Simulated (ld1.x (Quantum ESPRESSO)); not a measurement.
# A PAW potential for Ru, from input to tests

Aim: build the potential from the settings below, then test how well it stands in for the atom: other configurations, scattering, ghost states and the plane-wave cutoff that it needs.

The numbers are computed with ld1.x (Quantum ESPRESSO) 7.5 (PBE, scalar-relativistic, spin-unpolarised reference atom).

## Step 1: The atom and the settings

The settings as typed:

| Quantity | Value |
| --- | --- |
| element | ruthenium (Ru, Z = 44) |
| type | PAW |
| frozen core | [Kr] |
| valence charge | 8 |
| reference configuration | 4d7 5s0 5p0 (charge +1) |
| partial waves | 5s (bound, empty): rcut 2.30, rcutus 2.75 bohr; 5s channel at 1.4 Ry: rcut 2.30, rcutus 2.75 bohr; 5p (bound, empty): rcut 2.00, rcutus 2.70 bohr; 5p channel at 0.4 Ry: rcut 2.00, rcutus 2.70 bohr; 4d (bound): rcut 1.25, rcutus 1.40 bohr; 4d channel at 1.45 Ry: rcut 1.25, rcutus 1.40 bohr |
| local potential | all-electron potential smoothed inside 1.10 bohr (lloc = -1) |
| core correction | Bessel-smoothed model core, default radius (core density twice the valence density) |
| augmentation charge | PSQ, inside the norm-conserving radii |

An earlier all-electron run gives the scale for the radii.

All-electron outer shells of the reference configuration (PBE, scalar-relativistic, ld1.x):

| shell | level (eV) | outermost node (bohr) | outermost maximum (bohr) |
| --- | --- | --- | --- |
| 4s | -83.77 | 0.48 | 0.92 |
| 4p | -53.85 | 0.49 | 0.98 |
| 4d | -12.54 | 0.48 | 1.21 |
| 5s | -10.50 | 1.23 | 2.59 |
| 5p | -6.12 | 1.40 | 3.33 |

## Step 2: Generating the potential

Input file Ru.in:

```
 &input
   title='Ru', zed=44., rel=1, dft='PBE', iswitch=3,
   config='[Kr] 4d7 5s0 5p0',
   nld=3, rlderiv=3.00, eminld=-3.0, emaxld=5.0, deld=0.02
 /
 &inputp
   pseudotype=3, lpaw=.true., tm=.true., lloc=-1, rcloc=1.10,
   nlcc=.true., new_core_ps=.true.,
   which_augfun='PSQ', rmatch_augfun_nc=.true.,
   file_pseudopw='Ru.UPF', file_wfcaegen='ae.wfc', file_wfcncgen='nc.wfc', file_beta='beta', file_chi='chi', file_wfcusgen='us.wfc'
 /
6
5S  1  0   0.00   0.00  2.30  2.75  0.0
5S  1  0   0.00   1.40  2.30  2.75  0.0
5P  2  1   0.00   0.00  2.00  2.70  0.0
5P  2  1   0.00   0.40  2.00  2.70  0.0
4D  3  2   7.00   0.00  1.25  1.40  0.0
4D  3  2   0.00   1.45  1.25  1.40  0.0
 &test
   configts(1)='4d7 5s0 5p0'
 /
```

Command:

```bash
$ ld1.x < Ru.in > Ru.out
```

What the program wrote to Ru.out (without the banner and most projector matrices):

```text
     Program LD1 v.7.5
     --------------------------- All-electron run ----------------------------

     Ru
     scalar relativistic calculation

     atomic number is 44.00
     dft =PBE   lsd =0 sic =0 latt =0  beta=0.20 tr2=1.0E-14
     Exchange-correlation= PBE
                           (   1   4   3   4   0   0   0)
     mesh =1233 r(mesh) = 101.06970 a.u. xmin = -7.00 dx = 0.01250
     1 Ry =  13.60569312 eV, c = 137.03599908

     n l     nl                  e(Ry)          e(Ha)          e(eV)
     1 0     1S 1( 2.00)     -1612.9276      -806.4638    -21944.9979
     2 0     2S 1( 2.00)      -232.3617      -116.1809     -3161.4426
     2 1     2P 1( 6.00)      -208.1583      -104.0792     -2832.1381
     3 0     3S 1( 2.00)       -41.3618       -20.6809      -562.7566
     3 1     3P 1( 6.00)       -33.4077       -16.7038      -454.5347
     4 0     4S 1( 2.00)        -6.1572        -3.0786       -83.7727
     4 1     4P 1( 6.00)        -3.9581        -1.9790       -53.8525
     3 2     3D 1(10.00)       -20.6104       -10.3052      -280.4186
     4 2     4D 1( 7.00)        -0.9219        -0.4609       -12.5430
     5 0     5S 1( 0.00)        -0.7714        -0.3857       -10.4957
     5 1     5P 1( 0.00)        -0.4498        -0.2249        -6.1204

     final scf error:  1.4E-15 reached in  33 iterations

     Etot =   -9060.974636 Ry,   -4530.487318 Ha, -123280.840289 eV

     Ekin =    9369.976327 Ry,    4684.988164 Ha,  127485.022478 eV
     Encl =  -21835.090324 Ry,  -10917.545162 Ha, -297081.538259 eV
     Eh   =    3670.593462 Ry,    1835.296731 Ha,   49940.968223 eV
     Exc  =    -266.454101 Ry,    -133.227051 Ha,   -3625.292731 eV

     normalization and overlap integrals

     s(1S/1S) =  1.000000  <r> =   0.0334  <r2> =    0.0015  r(max) =   0.0216
     s(2S/2S) =  1.000000  <r> =   0.1457  <r2> =    0.0250  r(max) =   0.1229
     s(2P/2P) =  1.000000  <r> =   0.1270  <r2> =    0.0197  r(max) =   0.0981
     s(3S/3S) =  1.000000  <r> =   0.4027  <r2> =    0.1856  r(max) =   0.3600
     s(3P/3P) =  1.000000  <r> =   0.4030  <r2> =    0.1888  r(max) =   0.3555
     s(4S/4S) =  1.000000  <r> =   1.0197  <r2> =    1.1789  r(max) =   0.9193
     s(4P/4P) =  1.000000  <r> =   1.1293  <r2> =    1.4633  r(max) =   0.9785
     s(3D/3D) =  1.000000  <r> =   0.3841  <r2> =    0.1767  r(max) =   0.3022
     s(4D/4D) =  1.000000  <r> =   1.6422  <r2> =    3.3079  r(max) =   1.2102
     s(5S/5S) =  1.000000  <r> =   3.0598  <r2> =   10.6397  r(max) =   2.5943
     s(5P/5P) =  1.000000  <r> =   3.9514  <r2> =   17.8269  r(max) =   3.3311

     ------------------------ End of All-electron run ------------------------

     --------------------- Generating PAW atomic setup --------------------

      Generating local potential from pseudized AE potential:
      Matching radius rcloc =   1.1000

      Local pseudo, rcloc= 1.095 Estimated cut-off energy=    20.57 Ry

      Computing core charge for nlcc:

       r > 1.10 : true rho core
      Core charge pseudized with two Bessel functions
      Integrated core pseudo-charge :  11.47
      Wfc-us  5S rcutus= 2.762  Estimated cut-off energy=     5.96 Ry
      Wfc-us  5S rcutus= 2.762  Estimated cut-off energy=    10.87 Ry
      Wfc-us  5P rcutus= 2.693  Estimated cut-off energy=     9.85 Ry
      Wfc-us  5P rcutus= 2.693  Estimated cut-off energy=    11.00 Ry
      Wfc-us  4D rcutus= 1.406  Estimated cut-off energy=    56.95 Ry
      Wfc-us  4D rcutus= 1.406  Estimated cut-off energy=    64.61 Ry

     Required augmentation: PSQ   radius:    2.750000

     Q pseudized with Bessel functions
     Expected ecutrho=     265.7416 due to l1=  2   l2=  2

     Estimated PAW energy = -288.607086 Ryd

     The PAW screened D coefficients
     1.69665     1.83669     0.00000     0.00000     0.00000     0.00000
     1.83669     2.06584     0.00000     0.00000     0.00000     0.00000
     0.00000     0.00000     0.21448     0.30920     0.00000     0.00000
     0.00000     0.00000     0.30920     0.44514     0.00000     0.00000
     0.00000     0.00000     0.00000     0.00000     0.64173     0.55639
     0.00000     0.00000     0.00000     0.00000     0.55639     0.50466

     The PAW descreened D coefficients (US)
     1.07559     0.79181     0.00000     0.00000     0.00000     0.00000
     0.79181     0.44279     0.00000     0.00000     0.00000     0.00000
     0.00000     0.00000     0.85357     1.06316     0.00000     0.00000
     0.00000     0.00000     1.06316     1.32166     0.00000     0.00000
     0.00000     0.00000     0.00000     0.00000     1.14682     0.98728
     0.00000     0.00000     0.00000     0.00000     0.98728     0.90045

     ------------------- End of pseudopotential generation -------------------

     [... the all-electron block is printed once more ...]


     Computing logarithmic derivative in   2.99541
     Computing logarithmic derivative in   2.99541
     Computing the partial wave expansion
     R is outside the sphere for l=    0 j= 0.00
     R is outside the sphere for l=    0 j= 0.00
     R is outside the sphere for l=    1 j= 0.00
     R is outside the sphere for l=    1 j= 0.00
     R is outside the sphere for l=    2 j= 0.00
     R is outside the sphere for l=    2 j= 0.00

     ---------------------- Testing the pseudopotential ----------------------

     Ru
     scalar relativistic calculation

     atomic number is 44.00   valence charge is  8.00
     dft = SLA  PW   PBX  PBC   lsd =0 sic =0 latt =0  beta=0.20 tr2=1.0E-14
     mesh =1233 r(mesh) = 101.06970 xmin = -7.00 dx = 0.01250

     n l     nl             e AE (Ry)        e PS (Ry)    De AE-PS (Ry)
     3 2     4D   1( 7.00)       -0.92189       -0.92190        0.00000
     1 0     5S   1( 0.00)       -0.77142       -0.77142        0.00000
     2 1     5P   1( 0.00)       -0.44984       -0.44984        0.00000

     eps = 3.7E-15  iter =  3

     Etot =   -9060.974636 Ry,   -4530.487318 Ha, -123280.840289 eV
     Etotps =  -288.607097 Ry,    -144.303548 Ha,   -3926.699593 eV

     Ekin =      77.627523 Ry,      38.813762 Ha,    1056.176256 eV
     Encl =    -127.072093 Ry,     -63.536046 Ha,   -1728.903900 eV
     Ehrt =      27.291564 Ry,      13.645782 Ha,     371.320647 eV
     Ecxc =    -266.454091 Ry,    -133.227046 Ha,   -3625.292597 eV
     (Ecc =     -18.732925 Ry,      -9.366463 Ha,    -254.874431 eV)

     ---------------------- End of pseudopotential test ----------------------
```

Wall time 2 s (1 thread, shared host). (Generation and the later configuration tests together.)

Partial waves on a coarse radial grid (AE all-electron, PS pseudo):

```
r (bohr)    5p AE   5p PS    4d AE   4d PS
   0.138  -0.0213  0.0015  -0.2632  0.0077
   0.275   0.1383  0.0062  -0.3854  0.0563
   0.413   0.0675  0.0141  -0.1632  0.1673
   0.550  -0.0783  0.0253   0.1555  0.3298
   0.688  -0.1876  0.0401   0.4362  0.5120
   0.825  -0.2316  0.0586   0.6348  0.6697
   0.963  -0.2190  0.0811   0.7549  0.7757
   1.100  -0.1682  0.1073   0.8109  0.8226
   1.238  -0.0954  0.1374   0.8224  0.8257
   1.375  -0.0138  0.1707   0.8050  0.8050
   1.513   0.0695  0.2072   0.7698  0.7698
   1.650   0.1487  0.2457   0.7253  0.7253
   1.788   0.2222  0.2860   0.6758  0.6758
   1.925   0.2876  0.3264   0.6252  0.6252
   2.062   0.3450  0.3662   0.5753  0.5753
   2.200   0.3947  0.4046   0.5269  0.5269
   2.338   0.4365  0.4401   0.4810  0.4810
   2.475   0.4708  0.4716   0.4382  0.4382
   2.613   0.4984  0.4985   0.3982  0.3982
   2.750   0.5197  0.5197   0.3614  0.3614
   2.888   0.5356  0.5356   0.3273  0.3273
   3.025   0.5463  0.5463   0.2963  0.2963
   3.162   0.5526  0.5526   0.2679  0.2679
   3.300   0.5551  0.5551   0.2418  0.2418
   3.438   0.5540  0.5540   0.2181  0.2181
   3.575   0.5500  0.5500   0.1967  0.1967
```

(Continued in part 2 of 2.)
